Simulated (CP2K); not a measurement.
# PM3 run of BH2O2F (SMILES OB(O)F)

What is the energy difference between two shapes of BH2O2F at PM3? 

The calculation is run with CP2K 2026.2.

1 further run of the same task is left out (it didn't finish).

## (1) The molecule

BH2O2F: 6 atoms, total charge 0, spin state singlet. As SMILES, `OB(O)F`. The shape is that of a PBE0-D4/def2-TZVP optimisation. This is one conformer, not always the lowest.

Bond lengths: O1–B2 1.360 Å, B2–O3 1.352 Å, B2–F4 1.333 Å, O1–H5 0.960 Å, O3–H6 0.960 Å. Angles: O1–B2–O3 121.6°, O1–B2–F4 120.5°, O3–B2–F4 117.9°, B2–O1–H5 113.1°, B2–O3–H6 112.5°.

## (2) Energy and gradient at PM3

molecule.inp

```
&GLOBAL
   PROJECT molecule
   RUN_TYPE ENERGY_FORCE
   PRINT_LEVEL MEDIUM
&END

&FORCE_EVAL
   METHOD QUICKSTEP
   &DFT
      &QS
         METHOD PM3
         EPS_DEFAULT 1.0E-10
         &SE
            &COULOMB
               CUTOFF [angstrom] 50
               RC_RANGE [angstrom] 0
            &END
            &EXCHANGE
               CUTOFF [angstrom] 50
               RC_RANGE [angstrom] 0
            &END
         &END
      &END
      &POISSON
         PERIODIC NONE
         POISSON_SOLVER ANALYTIC
      &END
      &SCF
         SCF_GUESS ATOMIC
         EPS_SCF 1.0E-07
         MAX_SCF 30
         &OT
            MINIMIZER CG
            PRECONDITIONER FULL_ALL
         &END
         &OUTER_SCF
            EPS_SCF 1.0E-07
            MAX_SCF 8
         &END
      &END
      &PRINT
         &MOMENTS
            PERIODIC F
            REFERENCE COM
            MAX_MOMENT 1
         &END
         &MO_CUBES
            NLUMO 3
            NHOMO -1
            WRITE_CUBE F
         &END
         &HIRSHFELD OFF
         &END
      &END
   &END
   &SUBSYS
      &CELL
         ABC 14.5 14.3 14
         PERIODIC NONE
      &END
      &COORD
         UNIT bohr
         O     -0.9023442     1.8349241    -0.3938189
         B     -0.0449755    -0.5810908    -0.2012558
         O      1.8696950    -1.2003540     1.3721301
         F     -1.0830020    -2.4199833    -1.5745198
         H     -2.2655927     2.0146370    -1.5765985
         H      2.5057768     0.2309245     2.2865686
      &END
      &TOPOLOGY
         &CENTER_COORDINATES
         &END
      &END
   &END
   &PRINT
      &FORCES ON
      &END
   &END
&END
```

Started as:

```
OMP_NUM_THREADS=1 cp2k.psmp -i molecule.inp > molecule.out 2>&1
```

The log of the run:

```text
CP2K| version string:                                       CP2K version 2026.2
[...]
 GLOBAL| Method name                                                        CP2K
[...]
 GLOBAL| Run type                                                   ENERGY_FORCE
[...]
                             - Atoms:                                          6
[...]
                             - Spherical basis functions:                     18
[...]
 Number of electrons:                                                         24
[...]
     1 OT CG       0.15E+00    0.0     0.50667505       -37.7575473555 -3.78E+01
[...]
     8 OT CG       0.38E+00    0.0     0.00000010       -41.2102753789 -1.01E-11
  *** SCF run converged in     8 steps ***
  Core-core repulsion energy [eV]:                           1431.95437185068590
  Core Hamiltonian energy [eV]:                             -1904.25613252695780
  Two-electron integral energy [eV]:                        -1298.17372298441705
  Electronic energy [eV]:                                   -2553.34299401916633
  Total energy [eV]:                                        -1121.38862216848042
  Atomic reference energy [eV]:                              1110.84587106291406
  Heat of formation [kcal/mol]:                              -243.12163541220269
[...]
 SE_DIPOLE| Moment [Debye]          0.38708390      -1.56080945      -0.02513869
 SE_DIPOLE| Derivative [a.u.]       0.00000000       0.00000000       0.00000000
 *** WARNING in qs_scf_post_se.F:140 :: Printing of MO cube files not ***
 *** implemented for Semi-Empirical method.                           ***
 ENERGY| Total FORCE_EVAL ( QS ) energy [hartree]            -41.210275378857901
 FORCES| Atomic forces [hartree/bohr]
 FORCES|   Atom     x               y               z               |f|
 FORCES|      1 -9.26830796E-03  1.34585355E-02 -5.11607351E-03   1.71233150E-02
 FORCES|      2 -1.51579101E-03  4.54450680E-03 -2.67988352E-04   4.79812278E-03
 FORCES|      3  8.03488658E-03  7.28611622E-03  8.96587650E-03   1.40724494E-02
 FORCES|      4 -1.45215687E-03 -1.03643309E-02 -3.78855658E-03   1.11301965E-02
 FORCES|      5  1.21507883E-02 -5.29969867E-03  9.65769924E-03   1.64012078E-02
 FORCES|      6 -7.94941905E-03 -9.62512896E-03 -9.45095729E-03   1.56574891E-02
 FORCES| Sum     4.78783679E-16 -8.88178420E-16 -2.63677968E-16
 FORCES| Total atomic force                                       1.04289059E-15
[...]
```

It took 0.64 s on 1 thread of Arm Neoverse V1, shared host.

## (3) The distorted shape at the same level

molecule.inp

```
&FORCE_EVAL
 METHOD QS
 &DFT
  CHARGE 0
  MULTIPLICITY 1
  &QS
   METHOD PM3
   EPS_DEFAULT 1.0E-10
   &SE
    &COULOMB
     CUTOFF [angstrom] 50
     RC_RANGE [angstrom] 0
    &END
    &EXCHANGE
     CUTOFF [angstrom] 50
     RC_RANGE [angstrom] 0
    &END
   &END
  &END
  # cluster boundary conditions
  &POISSON
   PERIODIC NONE
   POISSON_SOLVER ANALYTIC
  &END
  &SCF
   SCF_GUESS ATOMIC
   EPS_SCF 1.0E-07
   MAX_SCF 30
   &OT ON
    MINIMIZER CG
    PRECONDITIONER FULL_ALL
   &END
   &OUTER_SCF
    EPS_SCF 1.0E-07
    MAX_SCF 8
   &END
  &END
  # extra output
  &PRINT
   &MOMENTS
    PERIODIC F
    REFERENCE COM
    MAX_MOMENT 1
   &END
   &MO_CUBES
    NLUMO 3
    NHOMO -1
    WRITE_CUBE F
   &END
   &HIRSHFELD OFF
   &END
  &END
 &END
 &SUBSYS
  &CELL
   ABC [angstrom] 14.6 14.1 14.2
   PERIODIC NONE
  &END
  &COORD
   UNIT bohr
   O     -0.7767776     1.7974281    -0.3931008
   B     -0.0363432    -0.7418573    -0.2223603
   O      2.0250815    -1.1709839     1.1325998
   F     -0.9080531    -2.2538253    -1.7844325
   H     -2.1866380     1.7848029    -1.4988741
   H      2.6614147     0.0959301     2.2951404
  &END
  &TOPOLOGY
   &CENTER_COORDINATES
   &END
  &END
 &END
 &PRINT
  &FORCES ON
  &END
 &END
&END
&GLOBAL
 PROJECT molecule
 RUN_TYPE ENERGY_FORCE
 PRINT_LEVEL MEDIUM
&END
```

Started as:

```
OMP_NUM_THREADS=1 cp2k.psmp molecule.inp > molecule.out
```

The log of the run:

```text
CP2K| version string:                                       CP2K version 2026.2
[...]
 GLOBAL| Method name                                                        CP2K
[...]
 GLOBAL| Run type                                                   ENERGY_FORCE
[...]
                             - Atoms:                                          6
[...]
                             - Spherical basis functions:                     18
[...]
 Number of electrons:                                                         24
[...]
     1 OT CG       0.15E+00    0.0     0.50032750       -37.6732543359 -3.77E+01
[...]
     5 OT CG       0.33E+00    0.0     0.00000002       -41.1904524756 -5.12E-13
  *** SCF run converged in     5 steps ***
  Core-core repulsion energy [eV]:                           1454.99238296073554
  Core Hamiltonian energy [eV]:                             -1903.15328107456799
  Two-electron integral energy [eV]:                        -1345.37663085077520
  Electronic energy [eV]:                                   -2575.84159649995536
  Total energy [eV]:                                        -1120.84921353921982
  Atomic reference energy [eV]:                              1110.84587106291406
  Heat of formation [kcal/mol]:                              -230.68257593065547
[...]
 SE_DIPOLE| Moment [Debye]          0.78094219      -0.51440981      -0.64067254
 SE_DIPOLE| Derivative [a.u.]       0.00000000       0.00000000       0.00000000
 *** WARNING in qs_scf_post_se.F:140 :: Printing of MO cube files not ***
 *** implemented for Semi-Empirical method.                           ***
 ENERGY| Total FORCE_EVAL ( QS ) energy [hartree]            -41.190452475615729
 FORCES| Atomic forces [hartree/bohr]
 FORCES|   Atom     x               y               z               |f|
 FORCES|      1 -5.96473745E-03 -1.67273939E-02  3.10438221E-03   1.80283385E-02
 FORCES|      2  4.25007627E-02  1.31278343E-01  7.35763367E-02   1.56377094E-01
 FORCES|      3  3.12685478E-02 -1.17907091E-02  3.05962990E-02   4.53086793E-02
 FORCES|      4 -4.85731766E-02 -1.01240188E-01 -8.53360089E-02   1.41036036E-01
 FORCES|      5  4.22292740E-05  8.95101257E-03  1.09003198E-03   9.01723789E-03
 FORCES|      6 -1.92736257E-02 -1.04710649E-02 -2.30310411E-02   3.18047906E-02
 FORCES| Sum     5.82867088E-16 -1.24900090E-15 -1.94289029E-16
 FORCES| Total atomic force                                       1.39193589E-15
[...]
```

Run time: 0.6 s. Hardware: 1 thread of Arm Neoverse V1, shared host.

## (4) What came out

Level: PM3.

| quantity | value |
| --- | --- |
| first shape: total energy | -41.21028 Eh |
| first shape: dipole moment | 1.61 D |
| first shape: heat of formation at this unrelaxed shape | -243.1 kcal/mol |
| first shape: largest force on an atom | 0.881 eV/Å |
| distorted shape: total energy | -41.19045 Eh |
| distorted shape: dipole moment | 1.13 D |
| distorted shape: heat of formation at this unrelaxed shape | -230.7 kcal/mol |
| distorted shape: largest force on an atom | 8.041 eV/Å |
| energy change with the atoms displaced | 0.539 eV |

**Reading.** With the atoms displaced the energy rises by 0.54 eV (12.4 kcal/mol). The first shape isn't relaxed at this level, so the change isn't measured from a minimum. The largest force (first shape) is 0.88 eV/Å: the shape isn't a stationary point for this species at this level.
